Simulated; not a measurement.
**SiW (CsCl type): how the settings move a single-point run**

Question: which choices in the input matter for SiW (CsCl type)?

Method: reference: DFT, LDA, all-electron PAW with datasets made for the crystal, scalar-relativistic.

1 further run of the same task is left out (it didn't finish). Runs told in other sessions of the task aren't counted.

## (1) Starting point

Symmetry: Pm-3m, No. 221, cubic system. Conventional cell: a = 2.309 Å, b = 2.309 Å, c = 2.309 Å, α = 90.00°, β = 90.00°, γ = 90.00°. W (site symmetry m-3m) is surrounded by 8 Si at 2.00 Å. Si (site symmetry m-3m) is surrounded by 8 W at 2.00 Å.

As a file:

```cif
data_structure
_symmetry_space_group_name_H-M 'P 1'
_symmetry_Int_Tables_number 1
_cell_length_a 2.3089
_cell_length_b 2.3089
_cell_length_c 2.3089
_cell_angle_alpha 90.000
_cell_angle_beta 90.000
_cell_angle_gamma 90.000
_cell_volume 12.31
loop_
_atom_site_label
_atom_site_type_symbol
_atom_site_fract_x
_atom_site_fract_y
_atom_site_fract_z
_atom_site_occupancy
W1 W 0.00000 0.00000 0.00000 1
Si1 Si 0.50000 0.50000 0.50000 1
```

## (2) Baseline

The input, input.yaml:

```yaml
crystal:
  lattice:
    - [2.3089398387, 0.0, 0.0]
    - [0.0, 2.3089398387, 0.0]
    - [0.0, 0.0, 2.3089398387]
  atoms:
    - { symbol: W, position: [0.0, 0.0, 0.0] }
    - { symbol: Si, position: [0.5, 0.5, 0.5] }
kpoints:
  mp_grid: { grid: [13, 13, 13] }
scf:
  occupations: { method: fermi_dirac, width: 0.05 }
hamiltonian:
  xc: lda
  pseudopotentials: { kind: all_electron, datasets: crystal }
output:
  forces: true
  stress: true
  eigenvalues: true
```

Launch:

```bash
$ dft run input.yaml --threads 1 --pin off --max-ram 2048MiB --backend cpu --events-out ev --progress --plain --runs-dir out
```

From the output:

```text
[...]
Basis set: ecut = 480 eV, 305 PW (Γ)
[...]
k-points: 84 of 2197
[...]
SCF iter   1: F=—  HF=-446788.704209 eV  |F-HF|=—  |Δ(HF+E_count)|=         —  Δρ=8.82e-2  dr2=5.93e-1  ethr=1.64e-3  ⟨swp⟩=3.4  Hψ=9787  notcnv=0
preconditioner: auto → none  [insulator: Δε(μ)=0.122 eV  Ē_g=30.828 eV  σ=0.050 eV  W_gap=0.54  n_scr=6 (ndim 8)  ℏωp=42.3 eV  f_vac=0.000  D(μ)=0.55/eV (n_scr^D=6)  ε∞_Penn≈2.9]
SCF iter   2: F=—  HF=-446788.490821 eV  |F-HF|=—  |Δ(HF+E_count)|=   2.13e-1  Δρ=3.86e-2  dr2=9.62e-2  ethr=1.64e-3  ⟨swp⟩=3.1  Hψ=4458  notcnv=0
[...]
SCF iter   8: F=—  HF=-446788.386565 eV  |F-HF|=—  |Δ(HF+E_count)|=   1.25e-7  Δρ=5.10e-6  dr2=8.19e-10  ethr=4.11e-10  ⟨swp⟩=2.1  Hψ=2713  notcnv=0
SCF iter   9: F=-446788.386565 eV  HF=-446788.386565 eV  |F-HF|=5.82e-10  |Δ(HF+E_count)|=   4.66e-9  Δρ=2.75e-6  dr2=6.45e-10  ethr=3.15e-12  ⟨swp⟩=3.1  Hψ=3486  notcnv=0
[...]
SCF converged after 9 iterations
Free energy (F): -446788.386561 eV
[...]
E sigma→0 (E₀):  -446788.384108 eV
[...]
Fermi energy:    52.827340 eV
[...]
  P = ⅓ Tr σ = 994.9599 GPa (9949.599 kbar)
[...]
```

It took 26 s on 1 thread of Arm Neoverse V1, shared host; peak memory 0.77 GiB.

## (3) Changed: xc_grid 2

input.yaml: that of step 2 with these lines changed.

```diff
@@ -19 +19,3 @@
   eigenvalues: true
+basis:
+  xc_grid: 2
```

Launch:

```bash
$ dft run input.yaml --threads 1 --pin off --max-ram 2048MiB --backend cpu --events-out ev --progress --plain --runs-dir out
```

What it wrote:

```text
hamiltonian.pseudopotentials.datasets: crystal makes datasets for this crystal and solves the spheres of its atoms anew in each pass: cutoff 480.0 eV, the density's 2400.0 eV; for an error of 0.50 meV an atom under PBE, 1.0 meV for the cell; an energy difference from a run of another recipe may be off by several times the error for the cell, under r2SCAN by more, where some 0.1 meV an atom stays at smaller errors; Si in spheres of 0.931 Å, 12 of its electrons in bands; W in spheres of 1.064 Å, 14 of its electrons in bands, 14 on its site; only band paths and densities of states list, in semicore columns, the levels of the semicore shells that are solved separately: 4f of W
band count auto-derived: 19 (N_el = 26.0; filled up to band 13; 17 by the electrons, moments and atoms)
Engine: dft
Pseudopotentials: kind: all_electron
Pseudopotential: W, paw, valence charge 28, recommended cutoff 480 eV (normal), Koelling and Harmon's equation, gaussian nucleus
Pseudopotential: Si, paw, valence charge 12, recommended cutoff 480 eV (normal), Koelling and Harmon's equation, gaussian nucleus
Functional definition: SPW92
  exchange = slater_x
  correlation = pw_c
Crystal: 2 atoms, lattice volume = 12.309 Å³
Basis set: ecut = 480 eV, 305 PW (Γ), exchange–correlation on 40×40×40 points (8 copies of the dense FFT grid, shifted against one another)
Bands: 19, of which v1, the nominal top of the filled ones, is band 13 counted from 1 (12 counted from 0)
Symmetry: 48 space group operations
Space group: Pm-3m (ITA 221), of the structure as read, at distance tolerance 2.3e-5 Å
k-points: 84 of 2197
Non-local potential: W, projectors of the file, l = 0: 2, l = 1: 2, l = 2: 1
Non-local potential: Si, projectors of the file, l = 0: 2, l = 1: 2
PAW form: soft (Blöchl's): semilocal exchange-correlation on the pseudo side does not see the compensation charge
PAW one-centre angular grid: W, 590 points (default); XC on its mesh's 1737 points in the sphere
PAW one-centre angular grid: Si, 110 points (default); XC on its mesh's 1871 points in the sphere
Initial density: superposition of atomic densities (neutral atoms: chi_scale 0, normalization atom)
Initial wavefunctions: pseudopotential atomic-orbital guess
Functional: x = slater, c = lda
iter 1 solved again at ethr=1.64e-3 eV; its pass at ethr=1.00e-1 eV (dr2=4.27e-1 eV) is discarded
SCF iter   1: F=—  HF=-446788.704209 eV  |F-HF|=—  |Δ(HF+E_count)|=         —  Δρ=8.82e-2  dr2=5.93e-1  ethr=1.64e-3  ⟨swp⟩=3.4  Hψ=9787  notcnv=0
preconditioner: auto → none  [insulator: Δε(μ)=0.122 eV  Ē_g=30.828 eV  σ=0.050 eV  W_gap=0.54  n_scr=6 (ndim 8)  ℏωp=42.3 eV  f_vac=0.000  D(μ)=0.55/eV (n_scr^D=6)  ε∞_Penn≈2.9]
SCF iter   2: F=—  HF=-446788.490821 eV  |F-HF|=—  |Δ(HF+E_count)|=   2.13e-1  Δρ=3.86e-2  dr2=9.62e-2  ethr=1.64e-3  ⟨swp⟩=3.1  Hψ=4458  notcnv=0
SCF iter   3: F=—  HF=-446788.420750 eV  |F-HF|=—  |Δ(HF+E_count)|=   7.01e-2  Δρ=2.40e-2  dr2=6.74e-2  ethr=3.70e-4  ⟨swp⟩=3.2  Hψ=4101  notcnv=0
iter 4 solved again at ethr=6.60e-7 eV; its pass at ethr=2.59e-4 eV (dr2=1.71e-4 eV) is discarded
SCF iter   4: F=—  HF=-446788.386370 eV  |F-HF|=—  |Δ(HF+E_count)|=   3.44e-2  Δρ=1.95e-3  dr2=1.62e-4  ethr=6.60e-7  ⟨swp⟩=3.0  Hψ=7540  notcnv=0  defer=2
SCF iter   5: F=—  HF=-446788.385228 eV  |F-HF|=—  |Δ(HF+E_count)|=   1.14e-3  Δρ=1.04e-3  dr2=5.26e-5  ethr=6.25e-7  ⟨swp⟩=3.0  Hψ=3710  notcnv=0
SCF iter   6: F=—  HF=-446788.386564 eV  |F-HF|=—  |Δ(HF+E_count)|=   1.34e-3  Δρ=3.16e-4  dr2=1.55e-6  ethr=2.02e-7  ⟨swp⟩=3.0  Hψ=4245  notcnv=0
SCF iter   7: F=—  HF=-446788.386565 eV  |F-HF|=—  |Δ(HF+E_count)|=   1.18e-6  Δρ=9.47e-5  dr2=1.07e-7  ethr=5.95e-9  ⟨swp⟩=2.5  Hψ=2756  notcnv=0  defer=1
SCF iter   8: F=—  HF=-446788.386565 eV  |F-HF|=—  |Δ(HF+E_count)|=   1.25e-7  Δρ=5.10e-6  dr2=8.19e-10  ethr=4.11e-10  ⟨swp⟩=2.1  Hψ=2713  notcnv=0
SCF iter   9: F=-446788.386565 eV  HF=-446788.386565 eV  |F-HF|=5.82e-10  |Δ(HF+E_count)|=   4.48e-9  Δρ=2.75e-6  dr2=6.44e-10  ethr=3.15e-12  ⟨swp⟩=3.1  Hψ=3487  notcnv=0
SCF 1 converged in 9 iterations: F = -446788.386561 eV  dr2 = 6.44e-10
SCF converged after 9 iterations
Free energy (F): -446788.386561 eV
Harris-Foulkes:  -446788.386561 eV  (|F-HF|=5.82e-10)
Internal energy: -446788.381654 eV  (E = F + TS)
E sigma→0 (E₀):  -446788.384108 eV
Entropy (-TS):   -0.004907 eV (-2.453 meV/atom)
Past the cutoff: the bands carry plane waves up to 1.75 times it, of which those up to 1.5 times it add -0.000359 eV an atom, each by itself; the spheres take 0.000246 eV an atom off the energy for waves past 1.75 times it
By the cutoff:   a pressure is off by up to 0.012 GPa (1.2 times the spheres' own share and the shells' term, over an atom's volume, and 0.004 GPa: a bound that held against runs at twice the plane waves)
Past the cutoffs: a stress includes 0.0085 GPa for waves and charges beyond them, in addition to the slope of what the spheres take
In the spheres:  the bands' charges fall short by 4.4e-7 e at most (sound up to 1e-3), those of shells solved beside the bands by 4.4e-8 e (sound up to 5e-4)
Fermi energy:    52.827340 eV
--- Per-component energies (eV) ---
  The terms above E_closure are by the made datasets' own strengths, without shells solved beside the bands.
--- Forces (eV/Å), atoms counted from 1 ---
  atom   1  W     -0.00000000     0.00000000    -0.00000000
  atom   2  Si    -0.00000000     0.00000000     0.00000000
  max |Σ_I F_I| component: 4.10e-30 eV/Å
--- Stress (GPa, compression-positive) ---
      994.959887       0.000000      -0.000000
       -0.000000     994.959887       0.000000
        0.000000       0.000000     994.959887
  P = ⅓ Tr σ = 994.9599 GPa (9949.599 kbar)
  It holds what live shells' own plane waves past their cutoff add
--- Band table (eV; the first three rows and the last of 84) ---
  k-point 0: bands = ["-81.1766", "-37.9206", "-37.9206", "-37.9206", "-21.5990", "15.1749", "15.1749", "15.1749", "34.4987", "40.9925", "40.9925", "56.3030", "56.3030", "56.3030", "60.4484", "60.4484", "60.4484"]
  k-point 1: bands = ["-81.1762", "-37.9246", "-37.9202", "-37.9202", "-21.5676", "14.8232", "15.2027", "15.2027", "34.8471", "41.1311", "41.4095", "55.1816", "55.1816", "56.4117", "59.8896", "61.4258", "61.4258"]
  k-point 2: bands = ["-81.1750", "-37.9357", "-37.9192", "-37.9192", "-21.4798", "13.9171", "15.2805", "15.2805", "35.7088", "41.5367", "42.5906", "53.1939", "53.1939", "56.7258", "58.7642", "62.9880", "62.9880"]
  k-point 83: bands = ["-81.1555", "-37.9617", "-37.9615", "-37.9615", "-20.0837", "12.0793", "12.0888", "12.0888", "38.4390", "38.5452", "38.5452", "52.9668", "61.7130", "61.7130", "62.2210", "66.2494", "66.2494"]
```

Wall time 27 s (1 thread of Arm Neoverse V1, shared host); peak memory 0.77 GiB.

The changed input (numerical grids) leaves the energy the same to the digits printed.

## (4) Comparison

| run | ending | energy change | pressure (GPa) | gap (eV) | force (eV/Å) | cycles | time |
| --- | --- | --- | --- | --- | --- | --- | --- |
| reference | converged | 0 | 995.0 | 0.00 | 0.00 | 9 | 26 s |
| 1: xc_grid 2 | converged | 0.0 meV/atom | 995.0 | 0.00 | 0.00 | 9 | 27 s |

Residual by cycle in the longest SCF loop of each run; runs are numbered as in the table. The quantity is the density residual dr2, in eV.

| cycle | reference | run 1 |
| --- | --- | --- |
| 1 | 0.593 | 0.593 |
| 2 | 0.0962 | 0.0962 |
| 3 | 0.0674 | 0.0674 |
| 4 | 1.6e-4 | 1.6e-4 |
| 5 | 5.3e-5 | 5.3e-5 |
| 6 | 1.5e-6 | 1.5e-6 |
| 7 | 1.1e-7 | 1.1e-7 |
| 8 | 8.2e-10 | 8.2e-10 |
| 9 | 6.5e-10 | 6.4e-10 |

What this shows: The changed input (numerical grids) leaves the energy the same to the digits printed. The structure is not at rest: the sound run finds 995 GPa, so these are no properties of the relaxed crystal. 
